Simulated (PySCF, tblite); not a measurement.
# C7H16P2: geometry, infrared bands and NMR shifts

Aim: predict the infrared bands and NMR shifts of C7H16P2 (`CCP(CPC)C1CC1`).

Programs: tblite 0.8.0 and PySCF 2.14.0, with density-fitted response routines of our own. Each step states its level of theory. These are calculated values for one molecule in the gas phase, unless marked as measured. Atoms are numbered from 0 throughout.

## Step 1: Starting geometry

25 atoms, charge 0, multiplicity 1; geometry from: force field or distance geometry start.

Bonds of the start (Å): C0–C1 1.51, C1–P2 1.86, P2–C3 1.85, C3–P4 1.86, P4–C5 1.83, P2–C6 1.84, C6–C7 1.50, C7–C8 1.51, C8–C6 1.51, C0–H9 1.09, C0–H10 1.11, C0–H11 1.10, C1–H12 1.09, C1–H13 1.09, C3–H14 1.09, C3–H15 1.11, P4–H16 1.41, C5–H17 1.10, C5–H18 1.09, C5–H19 1.10, C6–H20 1.08, C7–H21 1.09, C7–H22 1.09, C8–H23 1.09, C8–H24 1.08.

## Step 2: Optimising the geometry with GFN2-xTB

The job: settings as JSON, then the geometry in Å.

```
{"job": {"kind": "relax", "xc": "GFN2-xTB", "basis": "xTB"}, "charge": 0, "multiplicity": 1}
C     -0.897400     2.809800    -0.388400
C      0.028400     1.726700    -0.886100
P      0.008800     0.223200     0.214100
C      1.110600    -0.895400    -0.768200
P      2.929800    -0.539300    -0.670400
C      3.292500    -1.124800     1.020300
C     -1.628000    -0.480900    -0.260000
C     -2.780800    -0.214600     0.667800
C     -2.163600    -1.591100     0.610900
H     -0.825300     3.694200    -1.025500
H     -1.954200     2.485500    -0.410700
H     -0.671400     3.116400     0.638500
H      1.047000     2.124600    -0.884300
H     -0.222200     1.449000    -1.907700
H      0.810100    -0.871900    -1.811500
H      0.949100    -1.926700    -0.395200
H      3.384000    -1.678100    -1.373300
H      4.378400    -1.171600     1.177100
H      2.892900    -2.123000     1.199400
H      2.881800    -0.445500     1.777700
H     -1.841000    -0.534500    -1.315300
H     -3.767400    -0.084100     0.218900
H     -2.629000     0.376400     1.574800
H     -2.739700    -2.386000     0.128200
H     -1.604400    -1.914000     1.478900
```

Run with:

```bash
OMP_NUM_THREADS=1 python probes_run.py task.json out
```

One launch serves the whole session: the jobs run in the order shown.

Standard output:

```text
step      E/eV     max force
  0    -765.73072    0.962
  1    -765.78658    0.441
  2    -765.80447    0.323
  3    -765.81251    0.291
  4    -765.81921    0.217
  5    -765.82500    0.164
  6    -765.82970    0.126
  7    -765.83283    0.120
  8    -765.83555    0.111
  9    -765.83857    0.132
 10    -765.84183    0.133
 11    -765.84429    0.099
 12    -765.84590    0.098
 13    -765.84742    0.093
 14    -765.84919    0.082
 15    -765.85076    0.086
 16    -765.85171    0.078
 17    -765.85228    0.069
 18    -765.85285    0.065
 19    -765.85358    0.063
 20    -765.85430    0.052
 21    -765.85487    0.038
 22    -765.85533    0.044
 23    -765.85577    0.043
 24    -765.85619    0.047
 25    -765.85655    0.040
 26    -765.85686    0.042
 27    -765.85721    0.045
 28    -765.85765    0.051
 29    -765.85811    0.058
 30    -765.85847    0.050
 31    -765.85873    0.038
 32    -765.85892    0.033
 33    -765.85909    0.033
 34    -765.85924    0.032
 35    -765.85936    0.025
 36    -765.85949    0.021
 37    -765.85964    0.034
 38    -765.85981    0.042
 39    -765.85998    0.033
 40    -765.86012    0.026
 41    -765.86026    0.025
 42    -765.86043    0.034
 43    -765.86066    0.042
 44    -765.86091    0.040
 45    -765.86113    0.036
 46    -765.86129    0.034
 47    -765.86143    0.034
 48    -765.86155    0.025
 49    -765.86162    0.019
 50    -765.86167    0.019
 51    -765.86172    0.023
 52    -765.86179    0.028
 53    -765.86188    0.024
 54    -765.86195    0.018
 55    -765.86200    0.017
 56    -765.86204    0.015
 57    -765.86210    0.022
 58    -765.86217    0.025
 59    -765.86226    0.021
 60    -765.86234    0.018
 61    -765.86242    0.022
 62    -765.86252    0.032
 63    -765.86264    0.030
 64    -765.86273    0.020
 65    -765.86279    0.018
 66    -765.86284    0.019
 67    -765.86289    0.021
 68    -765.86296    0.019
 69    -765.86302    0.016
 70    -765.86306    0.015
 71    -765.86310    0.013
 72    -765.86313    0.013
 73    -765.86315    0.009
```

Along the way: (not every step is listed)

| step | energy from step 0 (eV) | largest force (eV/Å) |
| --- | --- | --- |
| 0 | 0.0000 | 0.9622 |
| 1 | -0.0559 | 0.4405 |
| 2 | -0.0738 | 0.3227 |
| 3 | -0.0818 | 0.2908 |
| 4 | -0.0885 | 0.2169 |
| 5 | -0.0943 | 0.1640 |
| 6 | -0.0990 | 0.1258 |
| 7 | -0.1021 | 0.1200 |
| 8 | -0.1048 | 0.1111 |
| 14 | -0.1185 | 0.0819 |
| 20 | -0.1236 | 0.0524 |
| 26 | -0.1261 | 0.0416 |
| 32 | -0.1282 | 0.0335 |
| 38 | -0.1291 | 0.0415 |
| 44 | -0.1302 | 0.0399 |
| 50 | -0.1309 | 0.0188 |
| 56 | -0.1313 | 0.0146 |
| 62 | -0.1318 | 0.0315 |
| 68 | -0.1322 | 0.0187 |
| 69 | -0.1323 | 0.0158 |
| 70 | -0.1323 | 0.0153 |
| 71 | -0.1324 | 0.0128 |
| 72 | -0.1324 | 0.0127 |
| 73 | -0.1324 | 0.0088 |

Distances of close pairs at the start and the end, largest changes first:

| bond | before (Å) | after (Å) | change (Å) |
| --- | --- | --- | --- |
| P4–C5 | 1.826 | 1.845 | +0.020 |
| C7–C8 | 1.510 | 1.491 | -0.018 |
| C0–H10 | 1.106 | 1.088 | -0.017 |
| C3–H15 | 1.109 | 1.094 | -0.015 |
| C8–H23 | 1.094 | 1.080 | -0.014 |
| C0–C1 | 1.509 | 1.523 | +0.013 |
| C7–H22 | 1.093 | 1.080 | -0.013 |
| C7–H21 | 1.092 | 1.080 | -0.012 |

The end geometry stands in the next job.

## Step 3: Infrared spectrum with GFN2-xTB

The job: settings as JSON, then the geometry in Å.

```
{"job": {"kind": "ir", "xc": "GFN2-xTB", "basis": "xTB"}, "charge": 0, "multiplicity": 1}
C     -0.822756     2.771036    -0.368958
C      0.090327     1.659084    -0.866989
P      0.044359     0.177970     0.253540
C      1.065585    -0.956591    -0.811301
P      2.842200    -0.420031    -0.688376
C      3.192088    -1.040906     1.013824
C     -1.601868    -0.484449    -0.222270
C     -2.771601    -0.220075     0.682467
C     -2.182618    -1.588478     0.615390
H     -0.750107     3.643615    -1.015929
H     -1.858626     2.437260    -0.355506
H     -0.546744     3.066814     0.641220
H      1.128752     2.003730    -0.891643
H     -0.191921     1.353804    -1.880068
H      0.739002    -0.895612    -1.853902
H      0.950339    -1.984210    -0.454807
H      3.353560    -1.543933    -1.356033
H      4.260645    -0.962762     1.205992
H      2.871158    -2.074629     1.132318
H      2.661067    -0.411178     1.726936
H     -1.795624    -0.513525    -1.292076
H     -3.738570    -0.049696     0.232465
H     -2.599703     0.359131     1.577917
H     -2.738708    -2.370448     0.120126
H     -1.611170    -1.931773     1.465710
```

Standard output:

```text
mode    cm-1     km/mol
  1      23.5      1.48
  2      50.8      0.41
  3      62.9      0.46
  4      79.8      1.95
  5      97.5      0.14
  6     136.9      0.02
  7     167.6      0.09
  8     182.4      0.56
  9     195.3      0.35
 10     232.9      0.13
 11     276.2      0.25
 12     290.5      0.58
 13     327.6      0.09
 14     356.0      2.42
 15     647.8      1.76
 16     662.3     17.47
 17     694.2     18.34
 18     704.9     13.89
 19     739.3     15.93
 20     754.6     18.99
 21     761.8     60.23
 22     774.5     21.04
 23     807.9      3.33
 24     830.0      3.74
 25     872.2     16.91
 26     898.1     35.35
 27     959.4      3.04
 28     981.7     27.68
 29     986.4      2.69
 30     995.1     20.74
 31    1008.3      2.63
 32    1024.4      2.78
 33    1038.2      9.32
 34    1067.4      0.27
 35    1069.9      0.21
 36    1076.7      2.82
 37    1085.4      0.16
 38    1113.0      1.96
 39    1153.4      0.03
 40    1212.4      7.59
 41    1223.3      3.97
 42    1256.5      4.35
 43    1316.4      1.50
 44    1328.4      0.49
 45    1389.8      0.21
 46    1408.4      1.48
 47    1435.5      0.04
 48    1438.4      2.01
 49    1441.3      0.45
 50    1447.0      5.77
 51    1480.3      0.01
 52    1497.3      2.75
 53    1501.4      2.17
 54    2229.8    232.12
 55    2913.1      4.88
 56    2918.6     23.66
 57    2922.7      9.24
 58    2940.7     24.24
 59    2969.3     24.65
 60    2992.7      7.02
 61    3002.0     11.23
 62    3013.8     12.10
 63    3017.3     46.74
 64    3025.5     31.97
 65    3032.1     15.12
 66    3075.9      8.92
 67    3078.9     24.94
 68    3080.4     13.90
 69    3096.7     63.96
```

The strongest bands and the atoms that carry them (share of the mass-weighted mode):

| cm⁻¹ | km/mol | atoms |
| --- | --- | --- |
| 762 | 60.2 | C3 21 % |
| 898 | 35.4 | H16 25 %, H17 20 %, H18 13 %, H15 10 % |
| 982 | 27.7 | H16 39 %, H19 20 %, C5 14 %, H18 11 % |
| 2230 | 232.1 | H16 97 % |
| 3017 | 46.7 | H9 85 % |
| 3026 | 32.0 | H10 52 %, H11 38 % |
| 3079 | 24.9 | H22 53 %, H21 42 % |
| 3097 | 64.0 | H23 30 %, H22 23 %, H21 22 %, H24 15 % |

## Step 4: Nuclear shieldings: PBE0/pcSseg-1

Settings changed since step 3:

```diff
@@ -1,2 +1,2 @@
-{"job": {"kind": "ir", "xc": "GFN2-xTB", "basis": "xTB"}, "charge": 0, "multiplicity": 1}
+{"job": {"kind": "nmr", "xc": "PBE0", "basis": "pcSseg-1"}, "charge": 0, "multiplicity": 1}
 C     -0.822756     2.771036    -0.368958
```

With the program's defaults for keys left out, this is: GIAO PBE0/pcSseg-1 NMR shielding, non-relativistic, gas phase.

Standard output:

```text
coarse grid: 20776 points
cycle   1  E = -958.2671563650  dE =  8.699e-01  |g| = 4.899e-01  |ddm| = 4.474e+00
cycle   2  E = -958.2522144268  dE =  1.494e-02  |g| = 5.515e-01  |ddm| = 9.272e-01
cycle   3  E = -958.3311572844  dE = -7.894e-02  |g| = 3.910e-02  |ddm| = 5.117e-01
cycle   4  E = -958.3314711946  dE = -3.139e-04  |g| = 1.976e-02  |ddm| = 7.790e-02
cycle   5  E = -958.3315631283  dE = -9.193e-05  |g| = 5.984e-03  |ddm| = 2.616e-02
cycle   6  E = -958.3315715856  dE = -8.457e-06  |g| = 1.418e-03  |ddm| = 7.237e-03
final grid: 188264 points
cycle   7  E = -958.3876352125  dE = -5.597e-05  |g| = 1.112e-02  |ddm| = 5.311e-02
cycle   8  E = -958.3876210069  dE =  1.421e-05  |g| = 1.350e-02  |ddm| = 2.069e-02
cycle   9  E = -958.3876669570  dE = -4.595e-05  |g| = 4.135e-04  |ddm| = 1.191e-02
cycle  10  E = -958.3876669868  dE = -2.980e-08  |g| = 2.587e-04  |ddm| = 8.331e-04
cycle  11  E = -958.3876670031  dE = -1.631e-08  |g| = 5.016e-05  |ddm| = 2.890e-04
cycle  12  E = -958.3876670037  dE = -5.928e-10  |g| = 1.356e-05  |ddm| = 6.361e-05
converged SCF energy = -958.3876670037

GIAO shielding tensors (ppm)
atom      isotropic    diamagn.    paramagn.     s11        s22        s33       span
  0 C      174.276     246.725     -72.449    164.208    171.288    187.332     23.125
  1 C      156.216     255.932     -99.716    140.244    156.732    171.673     31.429
  2 P      356.061     969.613    -613.551    321.192    352.322    394.669     73.477
  3 C      155.967     259.553    -103.586    149.833    158.252    159.818      9.985
  4 P      442.066     966.625    -524.559    392.036    439.392    494.770    102.734
  5 C      177.478     253.256     -75.778    161.532    182.850    188.053     26.521
  6 C      170.680     254.243     -83.563    141.358    147.863    222.818     81.459
  7 C      179.708     255.483     -75.775    149.306    178.080    211.738     62.431
  8 C      183.724     254.461     -70.736    150.840    180.339    219.994     69.155
  9 H       30.266      27.806       2.461     24.953     27.189     38.656     13.703
 10 H       30.341      31.127      -0.786     24.072     31.738     35.214     11.142
 11 H       30.688      30.179       0.509     26.469     28.608     36.987     10.518
 12 H       29.424      32.832      -3.408     22.651     30.639     34.984     12.333
 13 H       30.481      34.501      -4.020     26.602     30.208     34.634      8.032
 14 H       30.158      35.161      -5.002     25.810     29.969     34.696      8.887
 15 H       29.614      35.835      -6.221     23.546     30.610     34.687     11.141
 16 H       28.058      30.387      -2.328     22.798     26.214     35.163     12.365
 17 H       30.734      27.971       2.763     25.654     27.327     39.221     13.567
 18 H       30.456      31.376      -0.920     26.020     28.151     37.196     11.175
 19 H       30.159      32.355      -2.196     24.580     30.766     35.130     10.551
 20 H       31.408      34.640      -3.232     25.228     29.399     39.598     14.370
 21 H       30.917      30.855       0.062     25.432     25.883     41.437     16.004
 22 H       31.307      32.700      -1.394     25.606     28.905     39.410     13.804
 23 H       31.070      31.105      -0.035     25.264     26.078     41.868     16.603
 24 H       31.534      32.898      -1.364     25.290     29.247     40.064     14.774
```

Run time: 2.8 min. Hardware: 1 thread, shared host.

The references, computed at this level on geometries of the same kind, shield at (ppm): ¹H TMS 31.72, ¹³C TMS 186.9, ³¹P H3PO4 318.4. Their shielding less the atom's gives the shift. The references are single molecules in the gas phase, so shifts against H2O, NH3, PH3, H3PO4 or CFCl3 are not on the usual liquid scales and can be off by tens of ppm. Atoms listed in one row are averaged.

| atoms | environment | σ (ppm) | δ (ppm) | δ scaled to CDCl3 |
| --- | --- | --- | --- | --- |
| C3 | sp3 CH2 bonded to 2 P | 156.0 | 31.0 | 28.3 |
| C1 | sp3 CH2 bonded to P | 156.2 | 30.7 | 28.1 |
| C6 | three-membered-ring carbon | 170.7 | 16.2 | 13.9 |
| C0 | methyl carbon | 174.3 | 12.6 | 10.4 |
| C5 | methyl carbon bonded to P | 177.5 | 9.4 | 7.3 |
| C7, C8 | three-membered-ring carbon | 181.7 | 5.2 | 3.2 |
| H16 | hydrogen on a phosphorus bonded to 2 C | 28.06 | 3.66 | – |
| H14, H15 | hydrogen on an sp3 CH2 bonded to 2 P | 29.89 | 1.83 | 1.83 |
| H12, H13 | hydrogen on an sp3 CH2 bonded to P | 29.95 | 1.76 | 1.77 |
| H9, H10, H11 | hydrogen on a methyl carbon | 30.43 | 1.29 | 1.32 |
| H17, H18, H19 | hydrogen on a methyl carbon bonded to P | 30.45 | 1.27 | 1.30 |
| H21, H23 | hydrogen on a three-membered-ring carbon | 30.99 | 0.72 | 0.79 |
| H20 | hydrogen on a three-membered-ring carbon | 31.41 | 0.31 | 0.40 |
| H22, H24 | hydrogen on a three-membered-ring carbon | 31.42 | 0.30 | 0.38 |
| P2 | phosphorus bonded to 3 C | 356.1 | -37.7 | – |
| P4 | phosphorus bonded to 2 C, H | 442.1 | -123.7 | – |

The scaled column applies a straight-line fit of computed shieldings to shifts measured in CDCl3 (root-mean-square error 0.16 ppm for H, 1.9 ppm for C).

The run also stored atomic charges by several schemes (e):

| atoms | Mulliken | IAO | Hirshfeld | ESP fit |
| --- | --- | --- | --- | --- |
| C0 | -0.26 | -0.41 | -0.12 | -0.28 |
| C1 | -0.46 | -0.43 | -0.11 | 0.35 |
| P2 | 0.36 | 0.48 | 0.16 | -0.15 |
| C3 | -0.63 | -0.62 | -0.16 | -0.23 |
| P4 | 0.20 | 0.34 | 0.11 | -0.25 |
| C5 | -0.51 | -0.61 | -0.17 | 0.09 |
| C6 | -0.47 | -0.32 | -0.09 | -0.10 |
| C7, C8 | -0.19 | -0.29 | -0.09 | -0.32 |

Mayer bond orders: C0–C1 1.05, C1–P2 0.96, P2–C3 0.93, C3–P4 0.96, P4–C5 1.00, P2–C6 0.93, C6–C7 0.94, C7–C8 0.99, C8–C6 0.94.

Ring of atoms C6, C7, C8: NICS(0) -44.1, NICS(1) -8.8, NICS(1)zz -23.0 ppm (means of both faces).

In rings of three or four atoms NICS is ruled by the nearby σ bonds, so it says little on aromaticity.

## Step 5: Results

| quantity | value |
| --- | --- |
| strongest single infrared mode (GFN2-xTB) | 2230 cm⁻¹, 232 km/mol |
| zero-point energy (GFN2-xTB) | 131.3 kcal/mol |
| ¹³C shifts against TMS (PBE0/pcSseg-1, means over atoms taken as alike) | 31.0, 30.7, 16.2, 12.6, 9.4, 5.2 ppm |
| ¹H shifts against TMS (PBE0/pcSseg-1, means over atoms taken as alike) | 3.66, 1.83, 1.76, 1.29, 1.27, 0.72, 0.31, 0.30 ppm |
| ³¹P shifts against H3PO4 (PBE0/pcSseg-1) | -37.7, -123.7 ppm |

Relaxing lowered the energy by 0.132 eV in 73 steps; the close pair that moved most is P4–C5, from 1.826 to 1.845 Å. No mode is imaginary among the 69: a minimum at this level. The strongest single mode, at 2230 cm⁻¹, moves mainly H16. GFN2-xTB is a fitted tight-binding method: band positions and strengths are rough. Its intensities can rank the bands wrongly. At PBE0/pcSseg-1: The largest span, 103 ppm, is at P4, where the paramagnetic term is -525 ppm.
